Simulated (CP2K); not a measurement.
**CH4BNO (SMILES OC1BN1), step by step**

Wanted: a structure relaxation (singlet CH4BNO, PM6), then energy and gradient (doublet CH4BNO+, PM6), then a geometry optimisation (doublet CH4BNO+, PM6), then energy and forces (singlet CH4BNO, PM6) of CH4BNO. 

The results are computed with CP2K 2026.2.

4 further runs of the same task are left out: 4 set aside as unsound or not needed.

## Step 1: The structure to begin with

CH4BNO: 8 atoms, total charge 0, spin state singlet. SMILES: `OC1BN1`. The coordinates come from a GFN2-xTB relaxation. This is one conformer, not always the lowest. The run starts from this shape.

Bond lengths: O1–C2 1.402 Å, C2–B3 1.552 Å, C2–N4 1.450 Å, B3–N4 1.350 Å, O1–H5 0.965 Å, C2–H6 1.095 Å, B3–H7 1.149 Å, N4–H8 1.002 Å. Some angles: O1–C2–B3 120.7°, O1–C2–N4 116.9°, B3–C2–N4 53.3°, C2–B3–N4 59.5°, C2–N4–B3 67.2°, O1–C2–H6 111.8°, B3–C2–H6 125.0°, N4–C2–H6 114.9°, C2–O1–H5 110.0°, C2–B3–H7 156.3°.

## Step 2: A geometry optimisation at PM6 (run 1)

The input, gas.inp:

```
&GLOBAL
    PROJECT_NAME gas
    RUN_TYPE GEO_OPT
    PRINT_LEVEL LOW
&END

&FORCE_EVAL
    METHOD QS
    &DFT
        &QS
            METHOD PM6
            EPS_DEFAULT 1.0E-10
            &SE
                &COULOMB
                    CUTOFF [angstrom] 50
                    RC_RANGE [angstrom] 0
                &END
                &EXCHANGE
                    CUTOFF [angstrom] 50
                    RC_RANGE [angstrom] 0
                &END
            &END
        &END
        &POISSON
            PERIODIC NONE
            POISSON_SOLVER ANALYTIC
        &END
        &SCF
            SCF_GUESS ATOMIC
            EPS_SCF 1.0E-07
            MAX_SCF 80
            ADDED_MOS 8
            &DIAGONALIZATION
                ALGORITHM STANDARD
            &END
            &MIXING
                METHOD DIRECT_P_MIXING
                ALPHA 0.4
            &END
        &END
        &PRINT
            &MOMENTS
                PERIODIC F
                REFERENCE COM
                MAX_MOMENT 1
            &END
            &MULLIKEN OFF
            &END
            &HIRSHFELD OFF
            &END
        &END
    &END
    &SUBSYS
        &CELL
            ABC 19.4 18.7 18.1
            PERIODIC NONE
        &END
        &COORD
            O      8.930160    10.539055     8.014585
            C      9.329180     9.952045     9.224135
            B     10.374060     8.804825     9.240325
            N      9.059380     8.536715     9.386535
            H      7.980970    10.714345     8.030005
            H      9.065220    10.574275    10.085415
            H     11.419030     8.332155     9.170955
            H      8.224730     7.985655     9.443195
        &END
    &END
&END

&MOTION
    &GEO_OPT
        OPTIMIZER BFGS
        MAX_ITER 100
        MAX_FORCE 4.5E-04
        RMS_FORCE 3.0E-04
    &END
    &PRINT
        &TRAJECTORY
            &EACH
                GEO_OPT 1
            &END
        &END
        &FORCES ON
            &EACH
                GEO_OPT 1
            &END
        &END
        &RESTART OFF
        &END
        &RESTART_HISTORY OFF
        &END
    &END
&END
```

Started as:

```console
OMP_NUM_THREADS=1 cp2k.psmp -i gas.inp > gas.out 2>&1
```

Log:

```text
CP2K| version string:                                       CP2K version 2026.2
 CP2K| Input file name                                                   gas.inp

 GLOBAL| Basis set file name                                           BASIS_SET
 GLOBAL| Potential file name                                           POTENTIAL
 GLOBAL| Coordinate file name                                      __STD_INPUT__
 GLOBAL| Method name                                                        CP2K
 GLOBAL| Project name                                                        gas
 GLOBAL| Run type                                                        GEO_OPT
 GLOBAL| FFT library                                                       FFTW3
 GLOBAL| Diagonalization library                                       ScaLAPACK
 GLOBAL| Global print level                                                  LOW
 GLOBAL| Total number of message passing processes                             1
 GLOBAL| Number of threads for this process                                    1
 GLOBAL| CPU model name                          AMD EPYC 7R43 64-Core Processor

 GENERATE|  Preliminary Number of Bonds generated:                             0
 GENERATE|  Achieved consistency in connectivity generation.

                                   2008 - 2015

 SEMIEMPIRICAL|                             Coulomb Integral cutoff/taper values
 SEMIEMPIRICAL| Cutoff [a.u.]                                             94.486
 SEMIEMPIRICAL| Taper  [a.u.]                                             94.486
 SEMIEMPIRICAL| Range  [a.u.]                                              0.000

 SEMIEMPIRICAL|                            Exchange Integral cutoff/taper values
 SEMIEMPIRICAL| Cutoff [a.u.]                                             94.486
 SEMIEMPIRICAL| Taper  [a.u.]                                             94.486
 SEMIEMPIRICAL| Range  [a.u.]                                              0.000

 TOTAL NUMBERS AND MAXIMUM NUMBERS

  Total number of            - Atomic kinds:                                   5
                             - Atoms:                                          8
                             - Shell sets:                                    12
                             - Shells:                                        12
                             - Primitive Cartesian functions:                 72
                             - Cartesian basis functions:                     20
                             - Spherical basis functions:                     20

  Maximum angular momentum of the orbital basis functions:                     1

 SCF PARAMETERS         Density guess:                                    ATOMIC
                        --------------------------------------------------------
                        max_scf:                                              80
                        max_scf_history:                                       0
                        max_diis:                                              4
                        --------------------------------------------------------
                        eps_scf:                                        1.00E-07
                        eps_scf_history:                                0.00E+00
                        eps_diis:                                       1.00E-01
                        eps_eigval:                                     1.00E-05
                        --------------------------------------------------------
                        level_shift [a.u.]:                             0.000000
                        added MOs                                         8    0
                        --------------------------------------------------------
                        Mixing method:                           DIRECT_P_MIXING
                        --------------------------------------------------------
                        No outer SCF

 BFGS| Use rational function optimization for step estimation:                NO
 BFGS| Use model Hessian for initial guess:                                  YES
 BFGS| Restart Hessian:                                                       NO
 BFGS| Trust radius:                                                       0.472

 *******************************************************************************
 ***                     STARTING GEOMETRY OPTIMIZATION                      ***
 ***                                   BFGS                                  ***
 *******************************************************************************

 Extrapolation method: initial_guess

 Number of electrons:                                                         22
 Number of occupied orbitals:                                                 11
 Number of molecular orbitals:                                                19

 Number of orbital functions:                                                 20
 Number of independent orbital functions:                                     20

 SCF WAVEFUNCTION OPTIMIZATION

[... 32 lines left out ...]
  Heat of formation [kcal/mol]:                               -13.82840792359448
[... 31 lines left out ...]
  Step     Update method      Time    Convergence         Total energy    Change
[... 31 lines left out ...]
 SE_DIPOLE| Moment [Debye]          1.77197308       1.13791288      -1.54943021
[... 22 lines left out ...]
 OPT| RMS step size is converged                                              NO
[... 43 lines left out ...]
  *** SCF run converged in    14 steps ***
[... 14 lines left out ...]
 SE_DIPOLE| Derivative [a.u.]       0.00000000       0.00000000       0.00000000
[... 24 lines left out ...]
 OPT| Convergence limit for maximum gradient                        0.0004500000
[... 46 lines left out ...]
  Total energy [eV]:                                         -702.37631560242198
[... 14 lines left out ...]
 OPT| Total energy [hartree]                                      -25.8118557772
[... 18 lines left out ...]
 OPT| Maximum gradient is converged                                           NO
[... 47 lines left out ...]
  Heat of formation [kcal/mol]:                               -17.52131530090946
[... 21 lines left out ...]
 OPT| Convergence limit for maximum step size                       0.0030000000
[... 11 lines left out ...]
 OPT| Convergence limit for RMS gradient                            0.0003000000
[... 45 lines left out ...]
 SE_DIPOLE| Dipole type                                             non-periodic
[... 20 lines left out ...]
 OPT| Maximum step size is converged                                          NO
[... 11 lines left out ...]
 OPT| RMS gradient is converged                                               NO
[... 49 lines left out ...]
 SE_DIPOLE| Moment [a.u.]           0.69112521       0.35026913      -0.52483084
[... 22 lines left out ...]
 OPT| Convergence limit for RMS step size                           0.0015000000
[... 27 lines left out ...]
  Step     Update method      Time    Convergence         Total energy    Change
[... 28 lines left out ...]
 SE_DIPOLE| Moment [Debye]          1.74498994       0.84779449      -1.34303750
[... 22 lines left out ...]
 OPT| RMS step size is converged                                              NO
[... 39 lines left out ...]
  *** SCF run converged in    10 steps ***
[... 14 lines left out ...]
 SE_DIPOLE| Derivative [a.u.]       0.00000000       0.00000000       0.00000000
[... 24 lines left out ...]
 OPT| Convergence limit for maximum gradient                        0.0004500000
[... 47 lines left out ...]
  Total energy [eV]:                                         -702.38605815698122
[... 14 lines left out ...]
 OPT| Total energy [hartree]                                      -25.8122138095
[... 18 lines left out ...]
 OPT| Maximum gradient is converged                                           NO
[... 48 lines left out ...]
  Heat of formation [kcal/mol]:                               -17.67045369556300
[... 21 lines left out ...]
 OPT| Convergence limit for maximum step size                       0.0030000000
[... 11 lines left out ...]
 OPT| Convergence limit for RMS gradient                            0.0003000000
[... 44 lines left out ...]
 SE_DIPOLE| Dipole type                                             non-periodic
[... 20 lines left out ...]
 OPT| Maximum step size is converged                                          NO
[... 11 lines left out ...]
 OPT| RMS gradient is converged                                              YES
[... 44 lines left out ...]
 SE_DIPOLE| Moment [a.u.]           0.66468305       0.29582393      -0.55784702
[... 22 lines left out ...]
 OPT| Convergence limit for RMS step size                           0.0015000000
[... 27 lines left out ...]
  Step     Update method      Time    Convergence         Total energy    Change
[... 26 lines left out ...]
 SE_DIPOLE| Moment [Debye]          1.68600105       0.73529096      -1.42357785
[... 22 lines left out ...]
 OPT| RMS step size is converged                                              NO
[... 39 lines left out ...]
  *** SCF run converged in    10 steps ***
[... 14 lines left out ...]
 SE_DIPOLE| Derivative [a.u.]       0.00000000       0.00000000       0.00000000
[... 24 lines left out ...]
 OPT| Convergence limit for maximum gradient                        0.0004500000
[... 43 lines left out ...]
  Total energy [eV]:                                         -702.38679294299288
[... 1 line left out ...]
  Atomic reference energy [eV]:                               701.62004955626492
  Heat of formation [kcal/mol]:                               -17.68152394533562

 SE_DIPOLE| Dipole type                                             non-periodic
 SE_DIPOLE| Moment [a.u.]           0.66117869       0.28548327      -0.55993466
 SE_DIPOLE| Moment [Debye]          1.68054844       0.72562604      -1.42321182
 SE_DIPOLE| Derivative [a.u.]       0.00000000       0.00000000       0.00000000

 ENERGY| Total FORCE_EVAL ( QS ) energy [hartree]            -25.812240812359939

 OPT| **************************************************************************
 OPT| Step number                                                             15
 OPT| Optimization method                                                   BFGS
 OPT| Total energy [hartree]                                      -25.8122408124
 OPT| Effective energy change [hartree]                            -0.0000006975
 OPT| Predicted energy change [hartree]                            -0.0000005095
 OPT| Scaling factor                                                0.0000000000
 OPT| Step size                                                     0.0027404627
 OPT| Trust radius                                                  0.4724315332
 OPT| Decrease in energy                                                     YES
 OPT| Used time [s]                                                        0.020
 OPT|
 OPT| Maximum step size                                             0.0027404627
 OPT| Convergence limit for maximum step size                       0.0030000000
 OPT| Maximum step size is converged                                         YES
 OPT|
 OPT| RMS step size                                                 0.0009974092
 OPT| Convergence limit for RMS step size                           0.0015000000
 OPT| RMS step size is converged                                             YES
 OPT|
 OPT| Maximum gradient                                              0.0002525149
 OPT| Convergence limit for maximum gradient                        0.0004500000
 OPT| Maximum gradient is converged                                          YES
 OPT|
 OPT| RMS gradient                                                  0.0000916613
 OPT| Convergence limit for RMS gradient                            0.0003000000
 OPT| RMS gradient is converged                                              YES
 OPT| **************************************************************************
 OPT| Estimated peak process memory after this step [MiB]                    188

 *******************************************************************************
 ***                    GEOMETRY OPTIMIZATION COMPLETED                      ***
 *******************************************************************************

 write_final_structure: Optimization converged, writing XYZ file gladly:
  gas-FINAL-1_15.xyz

 write_final_structure: Optimization converged, writing CIF file gladly:
  gas-FINAL-1_15.cif

 write_final_structure: Done!

                    Reevaluating energy at the minimum

 Extrapolation method: ASPC

 Number of electrons:                                                         22
 Number of occupied orbitals:                                                 11
 Number of molecular orbitals:                                                19

 Number of orbital functions:                                                 20
 Number of independent orbital functions:                                     20

 SCF WAVEFUNCTION OPTIMIZATION

  Step     Update method      Time    Convergence         Total energy    Change
  ------------------------------------------------------------------------------
     1 P_Mix/Diag. 0.40E+00    0.0     0.00023450       -25.8122406880 -2.58E+01
     2 P_Mix/Diag. 0.40E+00    0.0     0.00018248       -25.8122407222 -3.41E-08
     3 DIIS/Diag.  0.21E-04    0.0     0.00024899       -25.8122407490 -2.68E-08
     4 DIIS/Diag.  0.31E-05    0.0     0.00000739       -25.8122408123 -6.33E-08
     5 DIIS/Diag.  0.54E-05    0.0     0.00001597       -25.8122408121  1.93E-10
     6 DIIS/Diag.  0.55E-06    0.0     0.00000149       -25.8122408124 -2.82E-10
     7 DIIS/Diag.  0.13E-06    0.0     0.00000018       -25.8122408124 -2.26E-12
     8 DIIS/Diag.  0.10E-06    0.0     0.00000014       -25.8122408124 -1.42E-13
     9 DIIS/Diag.  0.77E-07    0.0     0.00000021       -25.8122408124 -8.53E-14
    10 DIIS/Diag.  0.43E-07    0.0     0.00000005       -25.8122408124 -5.68E-14

  *** SCF run converged in    10 steps ***

  Core-core repulsion energy [eV]:                           1296.44032588017240
  Core Hamiltonian energy [eV]:                             -1148.07674628646828
  Two-electron integral energy [eV]:                        -1701.50074507341355
  Electronic energy [eV]:                                   -1998.82711882317517

  Total energy [eV]:                                         -702.38679294300266

  Atomic reference energy [eV]:                               701.62004955626492
  Heat of formation [kcal/mol]:                               -17.68152394556078

 SE_DIPOLE| Dipole type                                             non-periodic
 SE_DIPOLE| Moment [a.u.]           0.66117937       0.28548335      -0.55993474
 SE_DIPOLE| Moment [Debye]          1.68055017       0.72562624      -1.42321202
 SE_DIPOLE| Derivative [a.u.]       0.00000000       0.00000000       0.00000000

 ENERGY| Total FORCE_EVAL ( QS ) energy [hartree]            -25.812240812360226

 MEMORY| Estimated peak process memory [MiB]                                 188

 -------------------------------------------------------------------------------
 -                                                                             -
 -                                T I M I N G                                  -
 -                                                                             -
 -------------------------------------------------------------------------------
 SUBROUTINE                       CALLS  ASD         SELF TIME        TOTAL TIME
                                MAXIMUM       AVERAGE  MAXIMUM  AVERAGE  MAXIMUM
 CP2K                                 1  1.0    0.004    0.004    0.419    0.419
 cp_geo_opt                           1  2.0    0.000    0.000    0.408    0.408
 geoopt_bfgs                          1  3.0    0.003    0.003    0.408    0.408
 cp_eval_at                          17  4.0    0.002    0.002    0.390    0.390
 qs_forces                           16  5.0    0.001    0.001    0.371    0.371
 qs_energies                         17  5.9    0.001    0.001    0.363    0.363
 scf_env_do_scf                      17  6.9    0.000    0.000    0.327    0.327
 scf_env_do_scf_inner_loop          208  8.0    0.007    0.007    0.326    0.326
 qs_scf_new_mos                     208  9.0    0.001    0.001    0.243    0.243
 calculate_dm_sparse                224 10.0    0.001    0.001    0.157    0.157
 cp_dbcsr_plus_fm_fm_t              224 11.0    0.002    0.002    0.155    0.155
 dbcsr_multiply_generic             224 12.0    0.006    0.006    0.118    0.118
 rebuild_ks_matrix                  224  9.7    0.000    0.000    0.069    0.069
 build_se_fock_matrix               224 10.7    0.002    0.002    0.069    0.069
 make_m2s                           448 13.0    0.004    0.004    0.069    0.069
 -------------------------------------------------------------------------------

 -------------------------------------------------------------------------------
```

Run time: 1.4 s. Hardware: 1 thread of AMD EPYC 7R43 (Zen 3), shared host; peak memory 0.18 GiB.

Steps, from the record of the run:

```tsv
step	energy from the first frame kept (eV)	largest force (eV/Å)
1	0.0000	0.9114
2	-0.0151	0.2513
3	-0.0204	0.1561
4	-0.0239	0.1580
5	-0.0260	0.1493
6	-0.0276	0.1882
7	-0.0289	0.1505
8	-0.0297	0.0737
9	-0.0301	0.0535
10	-0.0304	0.0335
11	-0.0306	0.0327
12	-0.0307	0.0330
13	-0.0308	0.0243
14	-0.0308	0.0185
15	-0.0309	0.0134
16	-0.0309	0.0134
```

After the run. Bond lengths: O1–C2 1.402 Å, C2–B3 1.614 Å, C2–N4 1.493 Å, B3–N4 1.365 Å, O1–H5 0.979 Å, C2–H6 1.088 Å, B3–H7 1.167 Å, N4–H8 0.985 Å. Some angles: O1–C2–B3 113.8°, O1–C2–N4 113.8°, B3–C2–N4 52.0°, C2–B3–N4 59.4°, C2–N4–B3 68.6°, O1–C2–H6 112.9°, B3–C2–H6 130.9°, N4–C2–H6 118.2°, C2–O1–H5 112.1°, C2–B3–H7 148.5°.

(Continued in part 2 of 2.)
